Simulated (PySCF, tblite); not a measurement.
**C4H11BrO2Si: geometry, infrared bands and NMR shifts**

Wanted: the infrared bands and NMR shifts of C4H11BrO2Si (`CCO[Si@@H](Br)COC`), by calculation.

The runs use tblite 0.8.0 and PySCF 2.14.0, with density-fitted response routines of our own; the level of theory stands in each step. All values are computed, except where a source is named. Atoms count from 0, in the outputs and in this text.

## 1. Starting geometry

19 atoms, charge 0, multiplicity 1; geometry from: force field or distance geometry start.

Bonds of the start (Å): C0–C1 1.53, C1–O2 1.43, O2–Si3 1.68, Si3–Br4 2.23, Si3–C5 1.89, C5–O6 1.44, O6–C7 1.42, C0–H8 1.09, C0–H9 1.10, C0–H10 1.09, C1–H11 1.10, C1–H12 1.08, Si3–H13 1.48, C5–H14 1.09, C5–H15 1.11, C7–H16 1.09, C7–H17 1.09, C7–H18 1.10.

## 2. Relaxing the molecule with GFN2-xTB

The job: settings as JSON, then the geometry in Å.

```
{"job": {"kind": "relax", "xc": "GFN2-xTB", "basis": "xTB"}, "charge": 0, "multiplicity": 1}
C      2.995800     0.468800     1.085900
C      1.756100     0.313100     0.196300
O      1.364500    -1.058600     0.261700
Si     0.105400    -1.543200    -0.739700
Br    -0.196500    -3.727000    -0.384100
C     -1.536800    -0.673300    -0.397800
O     -1.540600     0.756300    -0.599300
C     -2.808000     1.321400    -0.296800
H      3.804400    -0.179100     0.741500
H      2.758900     0.177500     2.122300
H      3.332400     1.506500     1.080300
H      0.957600     0.954900     0.583200
H      2.008400     0.602600    -0.810700
H      0.521500    -1.361400    -2.148900
H     -2.295800    -1.107000    -1.046500
H     -1.818200    -0.875200     0.656400
H     -2.759700     2.398300    -0.469800
H     -3.077900     1.136400     0.746600
H     -3.581200     0.898000    -0.952300
```

Command:

```sh
$ OMP_NUM_THREADS=1 python probes_run.py task.json out
```

The driver reads the jobs from task.json and runs them one after another.

The log of the run:

```text
step      E/eV     max force
  0    -767.26322    1.972
  1    -767.37226    0.800
  2    -767.40105    0.555
  3    -767.41918    0.535
  4    -767.43965    0.367
  5    -767.45039    0.333
  6    -767.46298    0.226
  7    -767.47021    0.254
  8    -767.47602    0.230
  9    -767.48090    0.211
 10    -767.48670    0.231
 11    -767.49303    0.274
 12    -767.50008    0.278
 13    -767.50749    0.229
 14    -767.51444    0.233
 15    -767.51963    0.172
 16    -767.52351    0.151
 17    -767.52710    0.121
 18    -767.53103    0.142
 19    -767.53542    0.164
 20    -767.53948    0.147
 21    -767.54260    0.139
 22    -767.54518    0.118
 23    -767.54767    0.120
 24    -767.54964    0.095
 25    -767.55076    0.081
 26    -767.55136    0.072
 27    -767.55183    0.043
 28    -767.55223    0.043
 29    -767.55250    0.029
 30    -767.55265    0.029
 31    -767.55277    0.026
 32    -767.55288    0.028
 33    -767.55299    0.025
 34    -767.55310    0.025
 35    -767.55319    0.029
 36    -767.55328    0.030
 37    -767.55337    0.026
 38    -767.55345    0.019
 39    -767.55352    0.019
 40    -767.55358    0.022
 41    -767.55365    0.025
 42    -767.55375    0.026
 43    -767.55386    0.025
 44    -767.55396    0.022
 45    -767.55404    0.019
 46    -767.55412    0.025
 47    -767.55422    0.035
 48    -767.55436    0.035
 49    -767.55450    0.028
 50    -767.55464    0.027
 51    -767.55478    0.031
 52    -767.55493    0.030
 53    -767.55510    0.035
 54    -767.55526    0.032
 55    -767.55544    0.038
 56    -767.55565    0.041
 57    -767.55588    0.036
 58    -767.55605    0.029
 59    -767.55616    0.023
 60    -767.55624    0.020
 61    -767.55631    0.020
 62    -767.55639    0.021
 63    -767.55647    0.021
 64    -767.55653    0.023
 65    -767.55659    0.024
 66    -767.55667    0.022
 67    -767.55677    0.025
 68    -767.55688    0.025
 69    -767.55699    0.024
 70    -767.55709    0.022
 71    -767.55718    0.021
 72    -767.55728    0.020
 73    -767.55737    0.019
 74    -767.55743    0.021
 75    -767.55747    0.019
 76    -767.55752    0.020
 77    -767.55760    0.021
 78    -767.55773    0.027
 79    -767.55788    0.031
 80    -767.55802    0.023
 81    -767.55813    0.022
 82    -767.55818    0.018
 83    -767.55823    0.015
 84    -767.55828    0.011
 85    -767.55831    0.011
 86    -767.55834    0.012
 87    -767.55838    0.013
 88    -767.55843    0.014
 89    -767.55849    0.014
 90    -767.55854    0.015
 91    -767.55858    0.014
 92    -767.55861    0.014
 93    -767.55866    0.015
 94    -767.55873    0.019
 95    -767.55879    0.023
 96    -767.55886    0.023
 97    -767.55894    0.022
 98    -767.55905    0.022
 99    -767.55920    0.025
100    -767.55937    0.028
101    -767.55952    0.029
102    -767.55965    0.023
103    -767.55978    0.026
104    -767.55992    0.027
105    -767.56006    0.037
106    -767.56023    0.038
107    -767.56045    0.043
108    -767.56080    0.043
109    -767.56095    0.062
110    -767.56144    0.053
111    -767.56160    0.032
112    -767.56176    0.034
113    -767.56184    0.037
114    -767.56192    0.026
115    -767.56201    0.015
116    -767.56205    0.015
117    -767.56211    0.026
118    -767.56218    0.027
119    -767.56225    0.019
120    -767.56235    0.021
121    -767.56252    0.029
122    -767.56278    0.033
123    -767.56307    0.032
124    -767.56324    0.043
125    -767.56337    0.050
126    -767.56358    0.022
127    -767.56367    0.018
128    -767.56380    0.020
129    -767.56385    0.021
130    -767.56394    0.025
131    -767.56402    0.027
132    -767.56417    0.027
133    -767.56430    0.023
134    -767.56443    0.022
135    -767.56454    0.023
136    -767.56459    0.031
137    -767.56468    0.017
138    -767.56472    0.015
139    -767.56476    0.012
140    -767.56481    0.016
141    -767.56487    0.020
142    -767.56494    0.022
143    -767.56503    0.025
144    -767.56516    0.026
145    -767.56533    0.037
146    -767.56532    0.054
147    -767.56563    0.033
148    -767.56574    0.026
149    -767.56603    0.044
150    -767.56613    0.027
151    -767.56629    0.017
152    -767.56638    0.018
153    -767.56644    0.019
154    -767.56649    0.016
155    -767.56654    0.014
156    -767.56659    0.013
157    -767.56663    0.011
158    -767.56666    0.010
159    -767.56668    0.015
160    -767.56670    0.012
161    -767.56671    0.011
162    -767.56673    0.008
```

Hardware: 1 thread of Intel Xeon at 2.50GHz, shared host.

The steps of the relaxation: (not every step is listed)

| step | energy from step 0 (eV) | largest force (eV/Å) |
| --- | --- | --- |
| 0 | 0.0000 | 1.9718 |
| 1 | -0.1090 | 0.8001 |
| 2 | -0.1378 | 0.5547 |
| 3 | -0.1560 | 0.5354 |
| 4 | -0.1764 | 0.3674 |
| 5 | -0.1872 | 0.3332 |
| 6 | -0.1998 | 0.2264 |
| 7 | -0.2070 | 0.2540 |
| 8 | -0.2128 | 0.2305 |
| 22 | -0.2820 | 0.1182 |
| 36 | -0.2901 | 0.0299 |
| 50 | -0.2914 | 0.0267 |
| 64 | -0.2933 | 0.0233 |
| 78 | -0.2945 | 0.0274 |
| 92 | -0.2954 | 0.0137 |
| 106 | -0.2970 | 0.0383 |
| 120 | -0.2991 | 0.0210 |
| 134 | -0.3012 | 0.0225 |
| 148 | -0.3025 | 0.0258 |
| 157 | -0.3034 | 0.0107 |
| 158 | -0.3034 | 0.0101 |
| 159 | -0.3035 | 0.0154 |
| 160 | -0.3035 | 0.0119 |
| 161 | -0.3035 | 0.0108 |
| 162 | -0.3035 | 0.0081 |

Distances of close pairs at the start and the end, largest changes first:

| bond | before (Å) | after (Å) | change (Å) |
| --- | --- | --- | --- |
| O2–Si3 | 1.680 | 1.602 | -0.078 |
| Si3–Br4 | 2.233 | 2.197 | -0.036 |
| C5–O6 | 1.444 | 1.417 | -0.027 |
| Si3–H13 | 1.481 | 1.456 | -0.025 |
| C1–O2 | 1.428 | 1.407 | -0.021 |
| C1–H12 | 1.078 | 1.096 | +0.018 |
| O6–C7 | 1.420 | 1.404 | -0.016 |
| C0–H9 | 1.102 | 1.087 | -0.015 |

The final coordinates are the input of the step that follows.

## 3. Harmonic vibrations with GFN2-xTB

The job: settings as JSON, then the geometry in Å.

```
{"job": {"kind": "ir", "xc": "GFN2-xTB", "basis": "xTB"}, "charge": 0, "multiplicity": 1}
C      2.468672     0.503002     1.230215
C      1.870943     0.371062    -0.160398
O      1.441912    -0.954229    -0.360862
Si     0.097773    -1.555467    -0.992704
Br     0.233192    -3.651027    -0.346693
C     -1.483245    -0.790807    -0.264478
O     -1.393972     0.592271    -0.560376
C     -2.499582     1.329692    -0.107650
H      3.302508    -0.184936     1.345399
H      1.720098     0.266273     1.982691
H      2.819170     1.519525     1.385586
H      1.027585     1.055328    -0.286155
H      2.622321     0.594942    -0.925587
H      0.071846    -1.526633    -2.447846
H     -2.395691    -1.215370    -0.705837
H     -1.559831    -0.940517     0.823718
H     -2.336742     2.361993    -0.412285
H     -2.587249     1.277644     0.984878
H     -3.429511     0.956505    -0.553389
```

The log of the run:

```text
mode    cm-1     km/mol
  1      -4.0      0.16
  2      52.6      2.90
  3      62.5      2.63
  4      75.8      5.21
  5      91.3      7.24
  6     104.7      0.27
  7     183.7      3.98
  8     206.1     13.65
  9     214.6     19.52
 10     228.1      1.49
 11     279.2     15.75
 12     351.3      9.34
 13     381.4     11.60
 14     483.5     21.29
 15     669.0    237.23
 16     684.3    196.72
 17     738.8     22.90
 18     793.6     38.72
 19     821.6    100.51
 20     833.1      2.24
 21     974.1     36.78
 22    1012.8     39.55
 23    1095.1     12.46
 24    1101.0     61.89
 25    1136.4      1.12
 26    1148.4     36.20
 27    1158.0     10.53
 28    1169.2    300.80
 29    1197.6     32.82
 30    1264.8      2.18
 31    1308.5      1.67
 32    1346.4      4.36
 33    1402.5     10.75
 34    1409.7      2.74
 35    1468.8      5.37
 36    1475.3      4.28
 37    1481.2      0.17
 38    1486.9     11.36
 39    1491.8      2.38
 40    1493.8      1.21
 41    2312.7    223.81
 42    2838.5     63.59
 43    2881.3     50.83
 44    2902.4     50.91
 45    2925.2     55.81
 46    2927.6     36.75
 47    2959.6     22.95
 48    3025.4     24.42
 49    3040.4     24.89
 50    3047.0     12.09
 51    3049.4     32.67
```

Hardware: 1 thread of Intel Xeon at 2.50GHz, shared host.

The strongest bands and the atoms that carry them (share of the mass-weighted mode):

| cm⁻¹ | km/mol | atoms |
| --- | --- | --- |
| 669 | 237.2 | H13 80 % |
| 684 | 196.7 | H13 84 % |
| 822 | 100.5 | H14 25 %, C5 18 %, Si3 16 %, H15 13 % |
| 1101 | 61.9 | O6 54 %, C7 26 %, C5 16 % |
| 1169 | 300.8 | O2 48 %, C1 29 % |
| 2313 | 223.8 | H13 97 % |
| 2838 | 63.6 | H15 74 %, H14 18 % |
| 2925 | 55.8 | H18 61 %, H17 34 % |

## 4. NMR shieldings: PBE0/pcSseg-1

Settings changed since step 3:

```diff
@@ -1,2 +1,2 @@
-{"job": {"kind": "ir", "xc": "GFN2-xTB", "basis": "xTB"}, "charge": 0, "multiplicity": 1}
+{"job": {"kind": "nmr", "xc": "PBE0", "basis": "pcSseg-1"}, "charge": 0, "multiplicity": 1}
 C      2.468672     0.503002     1.230215
```

Level: GIAO PBE0/pcSseg-1 NMR shielding, non-relativistic, gas phase.

The log of the run:

```text
coarse grid: 72016 points
cycle   1  E = -3171.9779899911  dE = -3.147e-01  |g| = 1.063e+00  |ddm| = 3.825e+00
cycle   2  E = -3171.7989345466  dE =  1.791e-01  |g| = 1.332e+00  |ddm| = 1.739e+00
cycle   3  E = -3172.1013676352  dE = -3.024e-01  |g| = 2.675e-01  |ddm| = 1.322e+00
cycle   4  E = -3172.1129112702  dE = -1.154e-02  |g| = 5.616e-02  |ddm| = 2.050e-01
cycle   5  E = -3172.1134716927  dE = -5.604e-04  |g| = 1.939e-02  |ddm| = 5.614e-02
cycle   6  E = -3172.1135426813  dE = -7.099e-05  |g| = 5.606e-03  |ddm| = 1.693e-02
cycle   7  E = -3172.1135475325  dE = -4.851e-06  |g| = 1.397e-03  |ddm| = 4.250e-03
final grid: 151344 points
cycle   8  E = -3172.1136124155  dE =  2.296e-07  |g| = 1.853e-03  |ddm| = 2.351e-03
cycle   9  E = -3172.1136117421  dE =  6.733e-07  |g| = 2.707e-03  |ddm| = 2.858e-03
cycle  10  E = -3172.1136130349  dE = -1.293e-06  |g| = 2.004e-04  |ddm| = 1.745e-03
cycle  11  E = -3172.1136130433  dE = -8.383e-09  |g| = 1.572e-05  |ddm| = 1.606e-04
cycle  12  E = -3172.1136130433  dE = -4.366e-11  |g| = 3.778e-06  |ddm| = 1.431e-05
converged SCF energy = -3172.1136130433

GIAO shielding tensors (ppm)
atom      isotropic    diamagn.    paramagn.     s11        s22        s33       span
  0 C      166.008     247.712     -81.704    147.908    164.356    185.760     37.852
  1 C      123.902     245.917    -122.015     93.063    108.626    170.016     76.953
  2 O      276.831     397.374    -120.543    257.991    272.724    299.778     41.787
  3 Si     362.125     878.621    -516.497    329.247    356.806    400.321     71.073
  4 Br    2612.449    3125.750    -513.301   2288.663   2662.142   2886.542    597.879
  5 C      112.513     254.079    -141.565     76.282     91.649    169.608     93.326
  6 O      334.239     401.520     -67.281    320.629    330.335    351.753     31.124
  7 C      121.439     243.707    -122.268     89.820     90.596    183.901     94.081
  8 H       30.085      28.302       1.783     26.397     28.350     35.510      9.113
  9 H       30.331      31.677      -1.345     26.564     29.996     34.434      7.870
 10 H       30.822      28.736       2.086     26.843     27.497     38.128     11.285
 11 H       27.163      33.535      -6.372     20.918     29.611     30.959     10.042
 12 H       27.599      29.482      -1.883     22.374     27.037     33.386     11.012
 13 H       26.059      28.418      -2.359     22.213     24.018     31.946      9.733
 14 H       28.475      30.738      -2.262     24.703     28.578     32.146      7.443
 15 H       28.217      33.442      -5.225     25.173     27.718     31.759      6.586
 16 H       27.755      29.364      -1.609     23.666     25.002     34.598     10.932
 17 H       28.375      29.932      -1.557     24.437     26.369     34.318      9.880
 18 H       28.492      28.318       0.174     24.677     26.106     34.693     10.016
```

It took 2.2 min on 1 thread of Intel Xeon at 2.50GHz, shared host; peak memory 0.99 GiB.

Shifts follow as δ = σ(reference) − σ, with reference shieldings (ppm) from runs at the same level and on the same kind of geometry: ¹H TMS 31.72, ¹³C TMS 186.9, ²⁹Si TMS 349.2, ¹⁷O H2O 336.1, ⁷⁹Br HBr 2622. The references are single molecules in the gas phase, so shifts against H2O, NH3, PH3, H3PO4 or CFCl3 are not on the usual liquid scales and can be off by tens of ppm. Atoms listed in one row are averaged.

| atoms | environment | σ (ppm) | δ (ppm) | δ scaled to CDCl3 |
| --- | --- | --- | --- | --- |
| C5 | sp3 CH2 bonded to O and Si | 112.5 | 74.4 | 70.7 |
| C7 | methyl carbon bonded to O | 121.4 | 65.5 | 62.0 |
| C1 | sp3 CH2 bonded to O | 123.9 | 63.0 | 59.6 |
| C0 | methyl carbon | 166.0 | 20.9 | 18.5 |
| H13 | hydrogen on a silicon bonded to C, Br, O | 26.06 | 5.66 | – |
| H11 | hydrogen on an sp3 CH2 bonded to O | 27.16 | 4.55 | 4.40 |
| H12 | hydrogen on an sp3 CH2 bonded to O | 27.60 | 4.12 | 3.99 |
| H16, H17, H18 | hydrogen on a methyl carbon bonded to O | 28.21 | 3.51 | 3.41 |
| H15 | hydrogen on an sp3 CH2 bonded to O and Si | 28.22 | 3.50 | 3.41 |
| H14 | hydrogen on an sp3 CH2 bonded to O and Si | 28.48 | 3.24 | 3.16 |
| H8, H9, H10 | hydrogen on a methyl carbon | 30.41 | 1.30 | 1.33 |
| O2 | oxygen bonded to C, Si | 276.8 | 59.2 | – |
| O6 | ether oxygen | 334.2 | 1.8 | – |
| Si3 | silicon bonded to C, Br, O, H | 362.1 | -13.0 | – |
| Br4 | bromine bonded to Si | 2612 | 10 | – |

The scaled column applies a straight-line fit of computed shieldings to shifts measured in CDCl3, with any fitted terms for Cl, Br or S neighbours (root-mean-square error 0.16 ppm for H, 1.9 ppm for C).

The run also stored atomic charges by several schemes (e):

| atoms | Mulliken | IAO | Hirshfeld | ESP fit |
| --- | --- | --- | --- | --- |
| C0 | -0.29 | -0.42 | -0.12 | -0.51 |
| C1 | 0.03 | -0.04 | 0.01 | 0.57 |
| O2 | -0.62 | -0.65 | -0.22 | -0.37 |
| Si3 | 1.05 | 1.12 | 0.40 | 0.16 |
| Br4 | -0.38 | -0.28 | -0.13 | -0.13 |
| C5 | -0.27 | -0.36 | -0.09 | -0.15 |
| O6 | -0.54 | -0.39 | -0.14 | -0.14 |
| C7 | -0.02 | -0.20 | -0.04 | -0.26 |

Mayer bond orders: C0–C1 1.07, C1–O2 0.85, O2–Si3 1.05, Si3–Br4 0.93, Si3–C5 0.87, C5–O6 0.88, O6–C7 0.92.

## 5. Results

```
                                                              quantity                                         value
                             strongest single infrared mode (GFN2-xTB)                         1169 cm⁻¹, 301 km/mol
                                          zero-point energy (GFN2-xTB)                                 92.6 kcal/mol
                                ¹³C shifts against TMS (PBE0/pcSseg-1)                    74.4, 65.5, 63.0, 20.9 ppm
¹H shifts against TMS (PBE0/pcSseg-1, means over atoms taken as alike)  5.66, 4.55, 4.12, 3.51, 3.50, 3.24, 1.30 ppm
                                ¹⁷O shifts against H2O (PBE0/pcSseg-1)                                 59.2, 1.8 ppm
                               ²⁹Si shifts against TMS (PBE0/pcSseg-1)                                     -13.0 ppm
                               ⁷⁹Br shifts against HBr (PBE0/pcSseg-1)                                        10 ppm
```

What this shows: Over 162 steps the energy fell by 0.304 eV; of the close pairs, O2–Si3 changed most, 1.680 to 1.602 Å. The lowest mode is slightly imaginary (4i cm⁻¹), a soft motion within the noise of the Hessian, so the minimum is not strictly shown. The strongest single mode, at 1169 cm⁻¹, moves mainly O2 and C1. Unscaled tight-binding wavenumbers are off by several per cent, some by more. Its intensities can rank the bands wrongly. At PBE0/pcSseg-1: The largest span, 598 ppm, is at Br4, where the paramagnetic term is -513 ppm. Spin-orbit coupling is left out, which matters for shieldings and couplings at and beside the heavy atoms.
